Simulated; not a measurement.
# Au(PF3)(CN) (CAuF₃NP): geometry optimisation

Aim: relax Au(PF3)(CN) (CAuF₃NP) at this level.

Method: RKS SPW92 (LDA)/def2-SVP; program: unnamed code.

**1. The system as given**

7 atoms, charge 0, spin multiplicity 1.

Atoms are counted from 1 here; the program's logs count them from 0.

Bond lengths: Au1–P2 2.257 Å, Au1–C6 1.988 Å, P2–F3 1.591 Å, P2–F4 1.591 Å, P2–F5 1.591 Å, C6–N7 1.177 Å. Angles: P2–Au1–C6 180.0°, Au1–P2–F3 117.8°, Au1–P2–F4 117.8°, Au1–P2–F5 117.8°, F3–P2–F4 100.0°, F3–P2–F5 100.0°, F4–P2–F5 100.0°, Au1–C6–N7 180.0°.

As a file:

```
Au    0.00362    0.00657   -0.87142
P    -0.00495   -0.00889    1.38556
F    -1.15187    0.80509    2.12842
F     1.27361    0.56673    2.13643
F    -0.14549   -1.41458    2.11640
C     0.01059    0.01909   -2.85928
N     0.01450    0.02601   -4.03612
```

**2. Relaxation**

input.yaml reads:

```yaml
crystal:
  periodic: [false, false, false]
  atoms:
    - { symbol: Au, position_ang: [0.003619, 0.006571, -0.871422] }
    - { symbol: P, position_ang: [-0.004947, -0.008894, 1.385564] }
    - { symbol: F, position_ang: [-1.151868, 0.805091, 2.128423] }
    - { symbol: F, position_ang: [1.273608, 0.56673, 2.136427] }
    - { symbol: F, position_ang: [-0.145489, -1.414582, 2.116397] }
    - { symbol: C, position_ang: [0.010593, 0.01909, -2.859279] }
    - { symbol: "N", position_ang: [0.014504, 0.026005, -4.036119] }
basis:
  gaussian: { orbitals: def2-SVP }
hamiltonian:
  xc: lda
output:
  forces: true
relax:
  f_tol: 0.003
  max_steps: 120
```

Started as:

```sh
> dft run input.yaml --threads 1 --pin off --max-ram 2560MiB --backend cpu --events-out ev --progress --plain --runs-dir out
```

Standard output:

```text
Warning: RAYON_NUM_THREADS=1 ignored (pool sized by the plan → 1); use --threads N
The last accepted step is kept in <dir> (removed where the run ends without a failure and the disk answers)
Engine: dft, aarch64-unknown-linux-gnu
Functional definition: SPW92
  exchange = slater_x
  correlation = pw_c
1301 factors; their error is unknown
mean field evaluation 1: about -23529.6143 eV, gradient 6.6e1 eV
mean field evaluation 2: about -23225.7675 eV, gradient 2.5e2 eV
mean field evaluation 4: about -23538.3943 eV, gradient 2.2e1 eV
mean field evaluation 8: about -23539.3300 eV, gradient 6.6e-1 eV
mean field evaluation 16: about -23539.2816 eV, gradient 4.5e-4 eV
mean field -23539.28161058 eV, -865.0526436906 hartree, gradient 5.5e-5 eV, S^2 0.000000; 0 other end points of the search recorded, 0 dependent functions left out
the calculation of the forces begins
reference -23539.28164630 eV, -865.0526450033 hartree; 37, 37 occupied and 83, 83 virtual orbitals, 1301 factors
relax step   1: F+E_penalty+E_count = -23539.28161058 eV  Δ(F+E_penalty+E_count) = +0.000e0 eV  max|allowed force component| = 7.248e-1 eV/Å  Δτ_max = 0.0000 Å  (29 SCF iters, accepted)
these checks for a lower state are left out or cut short: starts, cluster_reference, orbital_swaps, neighbouring_geometries, increment
1301 factors; their error is unknown
mean field -23539.32258553 eV, -865.0541494922 hartree, gradient 1.9e-5 eV, S^2 0.000000; 0 other end points of the search recorded, 0 dependent functions left out
the calculation of the forces begins
reference -23539.32262131 eV, -865.0541508073 hartree; 37, 37 occupied and 83, 83 virtual orbitals, 1301 factors
relax step   2: F+E_penalty+E_count = -23539.32258553 eV  Δ(F+E_penalty+E_count) = -4.097e-2 eV  max|allowed force component| = 5.605e-1 eV/Å  Δτ_max = 0.0501 Å  (30 SCF iters, accepted)
these checks for a lower state are left out or cut short: starts, cluster_reference, orbital_swaps, neighbouring_geometries, increment
1301 factors; their error is unknown
mean field evaluation 32: about -23539.3305 eV, gradient 1.5e-5 eV
mean field -23539.33048071 eV, -865.0544396348 hartree, gradient 1.5e-5 eV, S^2 0.000000; 0 other end points of the search recorded, 0 dependent functions left out
the calculation of the forces begins
reference -23539.33051654 eV, -865.0544409515 hartree; 37, 37 occupied and 83, 83 virtual orbitals, 1301 factors
relax step   3: F+E_penalty+E_count = -23539.33048071 eV  Δ(F+E_penalty+E_count) = -7.895e-3 eV  max|allowed force component| = 9.290e-2 eV/Å  Δτ_max = 0.0102 Å  (30 SCF iters, accepted)
these checks for a lower state are left out or cut short: starts, cluster_reference, orbital_swaps, neighbouring_geometries, increment
1301 factors; their error is unknown
mean field -23539.33060977 eV, -865.0544443776 hartree, gradient 1.6e-5 eV, S^2 0.000000; 0 other end points of the search recorded, 0 dependent functions left out
the calculation of the forces begins
reference -23539.33064560 eV, -865.0544456945 hartree; 37, 37 occupied and 83, 83 virtual orbitals, 1301 factors
relax step   4: F+E_penalty+E_count = -23539.33060977 eV  Δ(F+E_penalty+E_count) = -1.291e-4 eV  max|allowed force component| = 3.816e-3 eV/Å  Δτ_max = 0.0015 Å  (33 SCF iters, accepted)
these checks for a lower state are left out or cut short: starts, cluster_reference, orbital_swaps, neighbouring_geometries, increment
1301 factors; their error is unknown
mean field -23539.33061059 eV, -865.0544444077 hartree, gradient 1.3e-5 eV, S^2 0.000000; 0 other end points of the search recorded, 0 dependent functions left out
the calculation of the forces begins
reference -23539.33064642 eV, -865.0544457246 hartree; 37, 37 occupied and 83, 83 virtual orbitals, 1301 factors
relax step   5: F+E_penalty+E_count = -23539.33061059 eV  Δ(F+E_penalty+E_count) = -8.178e-7 eV  max|allowed force component| = 2.361e-3 eV/Å  Δτ_max = 0.0002 Å  (19 SCF iters, accepted)
1301 factors; their error is unknown
mean field evaluation 64: about -23539.3306 eV, gradient 2.1e-5 eV
mean field -23539.33061059 eV, -865.0544444077 hartree, gradient 1.3e-5 eV, S^2 0.000000; 1 other end points of the search recorded, 0 dependent functions left out
the calculation of the forces begins
reference -23539.33064642 eV, -865.0544457246 hartree; 37, 37 occupied and 83, 83 virtual orbitals, 1301 factors
Total energy: -23539.33064642 eV, -865.0544457246 hartree
Atom 0 at     0.003267     0.005836    -0.857234 Å, force     0.000014     0.000046     0.000130 eV/Å
Atom 1 at    -0.004990    -0.009008     1.362454 Å, force     0.000011     0.000021     0.002361 eV/Å
Atom 2 at    -1.135624     0.793867     2.099472 Å, force    -0.000435     0.000282    -0.000846 eV/Å
Atom 3 at     1.255745     0.558864     2.106900 Å, force     0.000489     0.000206    -0.000878 eV/Å
Atom 4 at    -0.143403    -1.394595     2.088484 Å, force    -0.000059    -0.000498    -0.000790 eV/Å
Atom 5 at     0.010424     0.018765    -2.814689 Å, force    -0.000096    -0.000234    -0.000235 eV/Å
Atom 6 at     0.014600     0.026282    -3.985396 Å, force     0.000076     0.000179     0.000259 eV/Å
Dipole moment:    -0.004634    -0.008369     1.271328 e Å
```

It took 20 s on 1 thread of Arm Neoverse V1, shared host; peak memory 0.15 GiB.

Step by step:

| step | energy from step 1 (eV) | largest force component (eV/Å) |
| --- | --- | --- |
| 1 | 0.0000 | 0.7248 |
| 2 | -0.0410 | 0.5605 |
| 3 | -0.0489 | 0.0929 |
| 4 | -0.0490 | 0.0038 |
| 5 | -0.0490 | 0.0024 |

Bond lengths before and after, largest changes first:

```csv
bond,before (Å),after (Å),change (Å)
Au1–P2,2.257,2.220,-0.037
Au1–C6,1.988,1.958,-0.030
P2–F4,1.591,1.570,-0.020
P2–F3,1.591,1.570,-0.020
P2–F5,1.591,1.570,-0.020
C6–N7,1.177,1.171,-0.006
```

**3. Results**

| quantity | value |
| --- | --- |
| energy gained | 0.0490 eV |
| root mean square move | 0.036 Å |
| dipole moment | 6.11 D |

Bond lengths: Au1–P2 2.220 Å, Au1–C6 1.958 Å, P2–F3 1.570 Å, P2–F4 1.570 Å, P2–F5 1.570 Å, C6–N7 1.171 Å. Angles: P2–Au1–C6 180.0°, Au1–P2–F3 117.9°, Au1–P2–F4 117.9°, Au1–P2–F5 117.9°, F3–P2–F4 99.8°, F3–P2–F5 99.8°, F4–P2–F5 99.8°, Au1–C6–N7 180.0°. No frequencies were computed here.
